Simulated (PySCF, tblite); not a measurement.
# C₉H₇BrO: geometry, infrared bands and NMR shifts

Aim: predict the infrared bands and NMR shifts of C₉H₇BrO (`C=Cc1cccc(C(=O)Br)c1`).

Computed with tblite 0.8.0 and PySCF 2.14.0, with density-fitted response routines of our own, on a single molecule in the gas phase. Atoms count from 0, in the outputs and in this text.

## Step 1: Starting geometry

18 atoms, charge 0, multiplicity 1; geometry from: force field or distance geometry start.

Bonds of the start (Å): C0–C1 1.34, C1–C2 1.46, C2–C3 1.40, C3–C4 1.40, C4–C5 1.39, C5–C6 1.41, C6–C7 1.48, C7–O8 1.23, C7–Br9 1.90, C6–C10 1.40, C10–C2 1.41, C0–H11 1.07, C0–H12 1.10, C1–H13 1.10, C3–H14 1.08, C4–H15 1.08, C5–H16 1.08, C10–H17 1.08.

## Step 2: Optimising the geometry with GFN2-xTB

The job: settings as JSON, then the geometry in Å.

```
{"job": {"kind": "relax", "xc": "GFN2-xTB", "basis": "xTB"}, "charge": 0, "multiplicity": 1}
C      2.920000     0.954300     0.499800
C      2.286600    -0.157400     0.093200
C      0.848800    -0.364000    -0.055600
C      0.387900    -1.610100    -0.497700
C     -0.973400    -1.875100    -0.655700
C     -1.910100    -0.872000    -0.410900
C     -1.481700     0.396000     0.018500
C     -2.517500     1.425500     0.282200
O     -3.711300     1.193000     0.126500
Br    -2.090600     3.183900     0.872600
C     -0.114500     0.639200     0.192700
H      3.991200     0.973400     0.582300
H      2.389900     1.875600     0.767000
H      2.918700    -1.025700    -0.131500
H      1.093600    -2.409600    -0.693300
H     -1.306500    -2.852600    -0.984900
H     -2.963400    -1.078800    -0.544000
H      0.223700     1.610800     0.527200
```

Launch:

```console
$ OMP_NUM_THREADS=1 python probes_run.py task.json out
```

This one command runs all jobs of the session in turn.

Output:

```text
step      E/eV     max force
  0    -841.94934    3.060
  1    -842.00089    3.184
  2    -842.06922    0.663
  3    -842.08702    0.449
  4    -842.10377    0.409
  5    -842.11019    0.375
  6    -842.11959    0.386
  7    -842.12654    0.318
  8    -842.12978    0.148
  9    -842.13132    0.164
 10    -842.13257    0.138
 11    -842.13354    0.085
 12    -842.13428    0.104
 13    -842.13491    0.101
 14    -842.13565    0.083
 15    -842.13653    0.086
 16    -842.13730    0.087
 17    -842.13784    0.065
 18    -842.13825    0.051
 19    -842.13864    0.053
 20    -842.13901    0.052
 21    -842.13929    0.044
 22    -842.13952    0.038
 23    -842.13971    0.040
 24    -842.13990    0.036
 25    -842.14005    0.030
 26    -842.14022    0.034
 27    -842.14045    0.046
 28    -842.14069    0.039
 29    -842.14084    0.026
 30    -842.14091    0.022
 31    -842.14096    0.016
 32    -842.14101    0.015
 33    -842.14105    0.014
 34    -842.14107    0.013
 35    -842.14108    0.012
 36    -842.14109    0.009
```

Relaxation path: (not every step is listed)

| step | energy from step 0 (eV) | largest force (eV/Å) |
| --- | --- | --- |
| 0 | 0.0000 | 3.0595 |
| 1 | -0.0516 | 3.1840 |
| 2 | -0.1199 | 0.6634 |
| 3 | -0.1377 | 0.4488 |
| 4 | -0.1544 | 0.4094 |
| 5 | -0.1608 | 0.3754 |
| 6 | -0.1703 | 0.3862 |
| 7 | -0.1772 | 0.3185 |
| 8 | -0.1804 | 0.1482 |
| 10 | -0.1832 | 0.1378 |
| 12 | -0.1849 | 0.1038 |
| 14 | -0.1863 | 0.0831 |
| 16 | -0.1880 | 0.0868 |
| 18 | -0.1889 | 0.0508 |
| 20 | -0.1897 | 0.0524 |
| 22 | -0.1902 | 0.0385 |
| 24 | -0.1906 | 0.0365 |
| 26 | -0.1909 | 0.0343 |
| 28 | -0.1913 | 0.0391 |
| 30 | -0.1916 | 0.0216 |
| 31 | -0.1916 | 0.0163 |
| 32 | -0.1917 | 0.0146 |
| 33 | -0.1917 | 0.0142 |
| 34 | -0.1917 | 0.0132 |
| 35 | -0.1917 | 0.0122 |
| 36 | -0.1917 | 0.0092 |

Distances of close pairs at the start and the end, largest changes first:

| bond | before (Å) | after (Å) | change (Å) |
| --- | --- | --- | --- |
| C7–Br9 | 1.903 | 1.983 | +0.080 |
| C7–O8 | 1.226 | 1.185 | -0.041 |
| C6–C7 | 1.484 | 1.458 | -0.026 |
| C2–C10 | 1.413 | 1.393 | -0.020 |
| C0–H12 | 1.096 | 1.076 | -0.020 |
| C0–C1 | 1.343 | 1.328 | -0.015 |
| C4–C5 | 1.394 | 1.380 | -0.014 |
| C1–H13 | 1.097 | 1.083 | -0.014 |

The end geometry stands in the next job.

## Step 3: Harmonic vibrations with GFN2-xTB

The job: settings as JSON, then the geometry in Å.

```
{"job": {"kind": "ir", "xc": "GFN2-xTB", "basis": "xTB"}, "charge": 0, "multiplicity": 1}
C      2.856679     0.971686     0.503785
C      2.266304    -0.147947     0.103442
C      0.833044    -0.366018    -0.061834
C      0.380444    -1.617443    -0.489133
C     -0.969563    -1.871458    -0.660038
C     -1.898821    -0.882931    -0.408713
C     -1.467216     0.379341     0.020208
C     -2.516990     1.362085     0.261081
O     -3.688452     1.231396     0.138982
Br    -1.879863     3.138164     0.871174
C     -0.110303     0.627357     0.189497
H      3.927437     1.031297     0.593320
H      2.315496     1.866902     0.756973
H      2.878975    -1.009040    -0.133452
H      1.099780    -2.398995    -0.688601
H     -1.298123    -2.845092    -0.991075
H     -2.955421    -1.062273    -0.536210
H      0.217831     1.599288     0.518937
```

Output:

```text
mode    cm-1     km/mol
  1      15.6      0.06
  2      19.9      0.03
  3     106.7      0.48
  4     125.7      0.76
  5     187.5      0.63
  6     212.0      0.03
  7     284.4      3.50
  8     344.8      3.31
  9     371.7      0.03
 10     414.5      7.14
 11     438.4      0.30
 12     468.5      0.24
 13     533.7      1.91
 14     582.9      6.72
 15     633.0     57.10
 16     654.9     21.45
 17     694.2      0.82
 18     767.0    101.48
 19     803.0     11.62
 20     864.0      0.26
 21     902.2     11.20
 22     906.1      0.57
 23     930.4     42.78
 24     930.6      0.45
 25     991.0      2.18
 26    1011.1     18.15
 27    1054.7     18.44
 28    1133.3      5.10
 29    1158.6    100.64
 30    1189.4      0.03
 31    1235.5     80.66
 32    1257.7      7.59
 33    1311.0      4.32
 34    1344.0      2.80
 35    1414.8      0.27
 36    1431.2      7.28
 37    1449.7     13.73
 38    1560.8     29.58
 39    1580.7      3.36
 40    1674.9      1.59
 41    1811.2    482.01
 42    3052.5     26.17
 43    3078.1     14.48
 44    3092.0     25.10
 45    3103.6     11.96
 46    3114.7      1.24
 47    3119.2     16.75
 48    3138.7     37.49
```

The strongest bands and the atoms that carry them (share of the mass-weighted mode):

| cm⁻¹ | km/mol | atoms |
| --- | --- | --- |
| 633 | 57.1 | C4 21 %, C7 21 %, C10 18 %, O8 10 % |
| 767 | 101.5 | C7 37 %, C4 25 % |
| 930 | 42.8 | C7 14 %, H11 13 %, C10 12 %, C3 12 % |
| 1159 | 100.6 | H17 31 %, C6 20 %, H14 14 % |
| 1236 | 80.7 | C2 28 %, C6 22 %, H13 15 % |
| 1561 | 29.6 | C5 29 %, C2 21 %, C3 18 %, C4 10 % |
| 1811 | 482.0 | C7 60 %, O8 39 % |
| 3139 | 37.5 | H11 49 %, H12 39 % |

## Step 4: Shielding tensors: PBE0/pcSseg-1

Same as in step 3 but for these lines:

```diff
@@ -1,2 +1,2 @@
-{"job": {"kind": "ir", "xc": "GFN2-xTB", "basis": "xTB"}, "charge": 0, "multiplicity": 1}
+{"job": {"kind": "nmr", "xc": "PBE0", "basis": "pcSseg-1"}, "charge": 0, "multiplicity": 1}
 C      2.856679     0.971686     0.503785
```

Method: GIAO PBE0/pcSseg-1 NMR shielding, non-relativistic, gas phase.

Output:

```text
coarse grid: 76440 points
cycle   1  E = -2995.2738416672  dE =  8.334e-01  |g| = 1.063e+00  |ddm| = 4.659e+00
cycle   2  E = -2994.6741657178  dE =  5.997e-01  |g| = 1.983e+00  |ddm| = 2.652e+00
cycle   3  E = -2995.3930050678  dE = -7.188e-01  |g| = 3.907e-01  |ddm| = 2.279e+00
cycle   4  E = -2995.4204304140  dE = -2.743e-02  |g| = 1.315e-01  |ddm| = 5.565e-01
cycle   5  E = -2995.4241445793  dE = -3.714e-03  |g| = 5.316e-02  |ddm| = 2.042e-01
cycle   6  E = -2995.4247932506  dE = -6.487e-04  |g| = 1.683e-02  |ddm| = 7.471e-02
cycle   7  E = -2995.4248655853  dE = -7.233e-05  |g| = 4.719e-03  |ddm| = 2.273e-02
cycle   8  E = -2995.4248707992  dE = -5.214e-06  |g| = 1.581e-03  |ddm| = 5.800e-03
final grid: 162760 points
cycle   9  E = -2995.4248776582  dE =  1.205e-06  |g| = 2.770e-03  |ddm| = 5.666e-03
cycle  10  E = -2995.4248725702  dE =  5.088e-06  |g| = 5.318e-03  |ddm| = 8.462e-03
cycle  11  E = -2995.4248795707  dE = -7.000e-06  |g| = 4.847e-04  |ddm| = 5.523e-03
cycle  12  E = -2995.4248796226  dE = -5.191e-08  |g| = 8.609e-05  |ddm| = 5.813e-04
cycle  13  E = -2995.4248796242  dE = -1.614e-09  |g| = 1.787e-05  |ddm| = 1.033e-04
cycle  14  E = -2995.4248796243  dE = -6.003e-11  |g| = 1.098e-05  |ddm| = 3.083e-05
converged SCF energy = -2995.4248796243

GIAO shielding tensors (ppm)
atom      isotropic    diamagn.    paramagn.     s11        s22        s33       span
  0 C       64.576     255.843    -191.267    -47.577     68.217    173.088    220.665
  1 C       44.122     249.319    -205.197    -67.943     58.068    142.241    210.184
  2 C       43.765     257.332    -213.567    -50.584      8.310    173.569    224.153
  3 C       43.729     251.786    -208.057    -57.318     28.101    160.405    217.723
  4 C       52.313     254.598    -202.285    -56.410     37.679    175.671    232.081
  5 C       50.158     250.054    -199.896    -54.224     27.450    177.249    231.473
  6 C       50.689     259.920    -209.230    -35.465     38.389    149.144    184.609
  7 C        1.399     242.459    -241.059    -84.846     20.845     68.199    153.045
  8 O     -262.519     394.443    -656.962   -678.242   -321.846    212.533    890.775
  9 Br    1705.881    3123.971   -1418.090    790.303   1517.683   2809.655   2019.352
 10 C       49.015     251.475    -202.460    -42.468     15.772    173.741    216.209
 11 H       25.842      26.822      -0.980     24.196     24.314     29.017      4.821
 12 H       25.101      32.625      -7.525     22.430     23.987     28.885      6.456
 13 H       24.807      30.426      -5.620     21.962     23.872     28.585      6.623
 14 H       24.077      32.416      -8.339     20.810     23.578     27.843      7.033
 15 H       23.974      29.813      -5.839     20.403     24.707     26.811      6.408
 16 H       23.466      31.678      -8.212     19.182     23.399     27.817      8.635
 17 H       22.324      32.703     -10.379     15.666     20.058     31.247     15.581
```

It took 2.8 min on 1 thread of AMD EPYC, shared host; peak memory 1.2 GiB.

The references, computed at this level on geometries of the same kind, shield at (ppm): 1H TMS 31.72, 13C TMS 186.9, 17O H2O 336.1, 79Br HBr 2622. Their shielding less the atom's gives the shift. The references are single molecules in the gas phase, so shifts against H2O, NH3 or PH3 are not on the usual liquid scales.

| atoms | environment | σ (ppm) | δ (ppm) | δ scaled to CDCl3 |
| --- | --- | --- | --- | --- |
| C7 | carbonyl carbon | 1.4 | 185.5 | 164.3 |
| C3 | aromatic CH | 43.7 | 143.2 | 137.8 |
| C2 | substituted aromatic carbon | 43.8 | 143.2 | 137.8 |
| C1 | alkene CH | 44.1 | 142.8 | 137.5 |
| C10 | aromatic CH | 49.0 | 137.9 | 132.7 |
| C5 | aromatic CH | 50.2 | 136.8 | 131.6 |
| C6 | substituted aromatic carbon | 50.7 | 136.2 | 131.1 |
| C4 | aromatic CH | 52.3 | 134.6 | 129.5 |
| C0 | terminal =CH2 carbon | 64.6 | 122.3 | 117.5 |
| H17 | hydrogen on an aromatic CH | 22.32 | 9.39 | 8.96 |
| H16 | hydrogen on an aromatic CH | 23.47 | 8.25 | 7.88 |
| H15 | hydrogen on an aromatic CH | 23.97 | 7.74 | 7.41 |
| H14 | hydrogen on an aromatic CH | 24.08 | 7.64 | 7.31 |
| H13 | hydrogen on an alkene CH | 24.81 | 6.91 | 6.62 |
| H12 | hydrogen on a terminal =CH2 carbon | 25.10 | 6.62 | 6.34 |
| H11 | hydrogen on a terminal =CH2 carbon | 25.84 | 5.87 | 5.64 |
| O8 | carbonyl oxygen | -262.5 | 598.6 | – |
| Br9 | bromine bonded to C | 1706 | 916 | – |

The scaled column applies a straight-line fit of computed shieldings to shifts measured in CDCl3, with any fitted terms for Cl, Br or S neighbours (root-mean-square error 0.16 ppm for H, 1.9 ppm for C).

The run also stored atomic charges by several schemes (e):

| atoms | Mulliken | IAO | Hirshfeld | ESP fit |
| --- | --- | --- | --- | --- |
| C0 | -0.10 | -0.30 | -0.09 | -0.37 |
| C1 | -0.13 | -0.14 | -0.04 | -0.22 |
| C2 | -0.24 | 0.00 | 0.01 | 0.31 |
| C3 | 0.00 | -0.12 | -0.03 | -0.25 |
| C4 | -0.05 | -0.15 | -0.04 | -0.16 |
| C5 | 0.04 | -0.12 | -0.03 | -0.17 |
| C6 | -0.33 | -0.06 | -0.02 | 0.24 |
| C7 | 0.39 | 0.33 | 0.17 | 0.24 |
| O8 | -0.29 | -0.34 | -0.18 | -0.30 |
| Br9 | -0.21 | -0.11 | -0.07 | -0.12 |
| C10 | 0.17 | -0.12 | -0.03 | -0.39 |

Mayer bond orders: C0–C1 1.96, C1–C2 1.09, C2–C3 1.37, C3–C4 1.43, C4–C5 1.46, C5–C6 1.36, C6–C7 0.95, C7–O8 2.05, C7–Br9 0.96, C6–C10 1.36, C10–C2 1.38.

Ring of atoms C2, C3, C4, C5, C6, C10: NICS(0) -7.7, NICS(1) -10.6, NICS(1)zz -24.9 ppm.

The fields below are evaluated on a grid from the run's orbitals.

Frontier orbitals at PBE0/pcSseg-1, with the share of their density that lies nearest to each atom:

| orbital | energy (eV) | lies on |
| --- | --- | --- |
| HOMO | -7.22 | C0 24 %; C1, C2, C5 about 14 % each; C10 9 % |
| LUMO | -2.33 | C7 23 %; O8 17 %; C3 14 % |

ELF in a plane through or near 18 of the atoms.

Values, 10 rows by 14 columns:
```
0.00 0.00 0.00 0.00 0.00 0.00 0.00 0.00 0.00 0.00 0.00 0.00 0.00 0.00
0.00 0.00 0.00 0.00 0.00 0.00 0.00 0.00 0.00 0.00 0.00 0.00 0.00 0.00
0.00 0.00 0.00 0.00 0.00 0.74 0.90 0.01 0.99 0.96 0.00 0.00 0.00 0.00
0.00 0.00 0.00 0.37 0.54 0.52 0.99 0.78 0.29 0.16 0.10 0.01 0.00 0.00
0.00 0.00 0.00 0.49 0.99 0.62 0.59 0.27 0.55 0.39 1.00 0.50 0.00 0.00
0.00 0.00 0.93 0.76 0.89 0.53 0.73 0.28 0.31 0.43 0.06 0.52 0.02 0.00
0.00 0.01 0.92 0.73 0.98 0.38 0.98 0.90 0.14 0.31 0.79 0.89 0.14 0.00
0.00 0.00 0.00 0.02 0.95 0.16 0.04 0.27 0.46 0.55 0.06 0.32 0.01 0.00
0.00 0.00 0.00 0.00 0.00 0.00 0.01 0.58 0.56 0.83 0.74 0.02 0.00 0.00
0.00 0.00 0.00 0.00 0.00 0.00 0.00 0.01 0.08 0.16 0.03 0.00 0.00 0.00
```
The map spans 13.2 Å across and 11.9 Å up, centred on the molecule. Atoms in the plane (x, y in Å): C0 (-2.9, -0.9), C1 (-2.3, 0.3), C2 (-0.8, 0.4), C3 (-0.3, 1.7), C4 (1.1, 1.9), C5 (2.0, 0.8), C6 (1.4, -0.5), C7 (2.4, -1.5), O8 (3.6, -1.4), Br9 (1.7, -3.4), C10 (0.1, -0.7), H11 (-4.0, -0.9), H12 (-2.4, -1.9), H13 (-2.8, 1.2), H14 (-0.9, 2.6), H15 (1.5, 2.9), H16 (3.0, 1.0), H17 (-0.3, -1.7).

On the surface of density 0.002 e/bohr³ the electrostatic potential runs from -1.23 V near O8 to 1.26 V near H14.

## Step 5: What came out

| quantity | value |
| --- | --- |
| strongest single infrared mode (GFN2-xTB) | 1811 cm⁻¹, 482 km/mol |
| zero-point energy (GFN2-xTB) | 80.8 kcal/mol |
| 13C shifts against TMS (PBE0/pcSseg-1) | 185.5, 143.2, 143.2, 142.8, 137.9, 136.8, 136.2, 134.6, 122.3 ppm |
| 1H shifts against TMS (PBE0/pcSseg-1) | 9.39, 8.25, 7.74, 7.64, 6.91, 6.62, 5.87 ppm |
| 17O shifts against H2O (PBE0/pcSseg-1) | 598.6 ppm |
| 79Br shifts against HBr (PBE0/pcSseg-1) | 916 ppm |
| surface potential, least and greatest | -1.23 V and 1.26 V |

The optimisation took 36 steps and gained 0.192 eV; among the bonded pairs, C7–Br9 changed most, from 1.903 to 1.983 Å. All 48 modes are real, so the xTB geometry is a minimum. The strongest single mode, at 1811 cm⁻¹, moves mainly C7 and O8. Unscaled tight-binding wavenumbers are off by several per cent, some by more. Its intensities can rank the bands wrongly. C7 stands next to heavy halogen, whose spin-orbit shielding this run leaves out, so the computed shift lies too far downfield, most of all for carbon beside Br or I. At PBE0/pcSseg-1: The widest tensor belongs to Br9: span 2019 ppm, with a paramagnetic part of -1418 ppm. NICS(1)zz of -25 ppm above the planar ring from C2 marks a diatropic (aromatic) ring current. At PBE0/pcSseg-1, counted by nearest atom on the grid, the HOMO lies on C0 24 %; C1, C2, C5 about 14 % each, the LUMO on C7 23 %; O8 17 %. Spin-orbit coupling is left out, which matters for shieldings and couplings at and beside the heavy atoms.
